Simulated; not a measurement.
# Li on EuF2 (111)

The task, for EuF2: prepare the clean (111) slab, then find where and how strongly Li adsorbs.

Method: DFT PBE+U, scalar-relativistic, plane waves, PAW.

**1. The starting structure**

It takes space group Fm-3m (No. 225, cubic). The conventional cell has a = 5.906 Å, b = 5.906 Å, c = 5.906 Å, α = 90.00°, β = 90.00°, γ = 90.00°. Eu (site symmetry m-3m) is surrounded by 8 F at 2.56 Å. F (site symmetry -43m) is surrounded by 4 Eu at 2.56 Å.

Coordinates:

```
Eu F
1.0
     0.00000    2.95322    2.95322
     2.95322    0.00000    2.95322
     2.95322    2.95322    0.00000
Eu F
1 2
Direct
  0.00000 0.00000 0.00000
  0.25000 0.25000 0.25000
  0.75000 0.75000 0.75000
```

It is the result of an earlier relaxation at this level (volume 17.17 Å³/atom; gap on the mesh: 2.54 eV, site moments up to 6.8 μB).

**2. A coarse run to find the state of the open shells**

The input, input.yaml:

```yaml
crystal:
  lattice:
    - [4.1764826014, 0.0, 0.0]
    - [-2.0882413007, 3.6169400313, 0.0]
    - [2.0882413007, 1.2056466771, 3.4100837644]
  atoms:
    - { symbol: Eu, position: [0.0, 0.0, 0.0], spin: 7.47 }
    - { symbol: F, position: [0.5, 0.75, 0.75] }
    - { symbol: F, position: [0.5, 0.25, 0.25] }
basis:
  ecutwfc: 420
kpoints:
  mp_grid: { grid: [5, 5, 5] }
hamiltonian:
  xc: pbe
  hubbard: { sites: [{ species: Eu, l: f, u_eff: 6.0 }] }
scf:
  occupations: { method: gaussian, width: 0.05 }
output:
  forces: true
  stress: true
  eigenvalues: true
  hubbard: { sites: [{ species: Eu, l: f }] }
  populations: true
magnetization:
  spin_polarized: true
```

Launch:

```bash
$ dft run input.yaml --threads 4 --pin off --max-ram 10240MiB --backend cpu --events-out ev --progress --plain --runs-dir out
```

Log, cut to the lines that bear on the results:

```text
[...]
SCF converged after 12 iterations (7 of them in the search for the orbital order of the open f shells)
an eigenvalue changed by more than its tolerance at an iteration that met the thresholds in force, so the SCF went on 1 time: the last check found none over its tolerance
Magnetization: 7.0000 μB (19.0000 up, 12.0000 down)
Absolute magnetization: 7.0583 μB (∫|ρ↑−ρ↓|, with the PAW one-centre terms)
Spin contamination: 0.0052 ħ² per cell (⟨S²⟩ above its minimum at these occupations)
Per-site moments (μB) at R_I (Å): [(6.787396251121611, 1.0549946646026893), (-0.005399916958833779, 1.0549946646026893), (-0.0053999169588342995, 1.0549946646026893)]
[...]
Occupation matrices written to <dir>
--- Löwdin populations: 3 sites ---
  site symbol       q [e]    m [muB]
     0     Eu     16.1003     7.0111
     1      F      7.4280    -0.0079
     2      F      7.4280    -0.0079
  spilling = 0.001409 (of n_electrons = 31.000000)
--- Occupation matrices: 1 shell (run DFT+U table (all-electron-ortho-atomic); ε = 6.82e-4) ---
  Eu0 f_4F: site group Oh (m-3m)
  Eu0 f_4F up     Tr n = 6.9934  λ = 0.999 0.999 0.999 0.999 1.000 1.000 1.000  [4× z3 0.25 (T1u 0.75) T1u(0.75) | 3× x(x2-3y2) 0.33 (T2u 1.00) T2u(1.00)]
  Eu0 f_4F dn     Tr n = 0.0180  λ = 0.002 0.002 0.002 0.002 0.002 0.002 0.006  [6× xz2 0.17 (T1u 0.50) T1u(0.50) | z3 0.56 (A2u 1.00) A2u(1.00)]
  Tr n, λ and their labels are of the run-group-symmetrised matrices; stabiliser: 48 of 96 elements of G0×{1,Θ} (closed), max defect 6.5e-15 at τ = 1.4e-4
```

Run time: 5.8 s. Hardware: 4 threads of Intel Xeon at 2.50GHz (Skylake/Cascade Lake), shared host; peak memory 0.4 GiB.

Its energy isn't used. The next runs read its density and shell occupations as their start.

**3. The bulk in the cell of the plane**

input.yaml, as its differences from that of step 2:

```diff
@@ -12,3 +12,4 @@
 kpoints:
-  mp_grid: { grid: [5, 5, 5] }
+  mp_grid: { grid: [9, 9, 8] }
+  band_path: { path: [VBM, CBM], npoints: 2 }
 hamiltonian:
@@ -18,2 +19,3 @@
   occupations: { method: gaussian, width: 0.05 }
+  lower_state_search: "off"
 output:
@@ -26 +28,7 @@
   spin_polarized: true
+checkpoint:
+  read: start.run
+  write: ck
+  compress: false
+  write_wavefunctions: false
+  write_every: 100000
```

Launch:

```bash
$ dft run input.yaml --threads 4 --pin off --max-ram 10240MiB --backend cpu --events-out ev --progress --plain --runs-dir out
```

Log, cut to the lines that bear on the results:

```text
[...]
SCF converged after 2 iterations
Magnetization: 7.0000 μB (19.0000 up, 12.0000 down)
Absolute magnetization: 7.0583 μB (∫|ρ↑−ρ↓|, with the PAW one-centre terms)
Spin contamination: 0.0052 ħ² per cell (⟨S²⟩ above its minimum at these occupations)
Per-site moments (μB) at R_I (Å): [(6.787387405942533, 1.0549946646026893), (-0.005399249139422683, 1.0549946646026893), (-0.005399249139422943, 1.0549946646026893)]
[...]
  Eu0 f_4F: site group Oh (m-3m)
  Eu0 f_4F up     Tr n = 6.9934  λ = 0.999 0.999 0.999 0.999 1.000 1.000 1.000  [4× z3 0.25 (T1u 0.75) T1u(0.75) | 3× x(x2-3y2) 0.33 (T2u 1.00) T2u(1.00)]
  Eu0 f_4F dn     Tr n = 0.0180  λ = 0.002 0.002 0.002 0.002 0.002 0.002 0.006  [6× xz2 0.17 (T1u 0.50) T1u(0.50) | z3 0.56 (A2u 1.00) A2u(1.00)]
  Tr n, λ and their labels are of the run-group-symmetrised matrices; stabiliser: 48 of 96 elements of G0×{1,Θ} (closed), max defect 6.3e-8 at τ = 9.9e-5
```

Run time: 25 s. Hardware: 4 threads of Intel Xeon at 2.50GHz (Skylake/Cascade Lake), shared host; peak memory 0.8 GiB.

start.run is the saved state of the run that this one goes on from.

Bulk reference and slab share their plane, in-plane mesh and smearing. Its energy with the smearing taken to zero: -3462.9465 eV/atom.

**4. Cutting the slab**

Miller indices refer to the conventional cell of the relaxed bulk, Fm-3m (No. 225): a = 5.906 Å, b = 5.906 Å, c = 5.906 Å, α = 90.00°, β = 90.00°, γ = 90.00°.

A (111) slab, 8.5 Å thick as cut, with 17 Å of vacuum; its outer planes are F (top) and F (bottom).

The slab as cut. Its planes from the bottom up:

| plane | atoms per cell | height over the lowest (Å) |
| --- | --- | --- |
| 1 | F | 0.00 |
| 2 | Eu | 0.85 |
| 3 | F | 1.71 |
| 4 | F | 3.41 |
| 5 | Eu | 4.26 |
| 6 | F | 5.12 |
| 7 | F | 6.82 |
| 8 | Eu | 7.67 |
| 9 | F | 8.53 |

(Continued in part 2 of 4.)
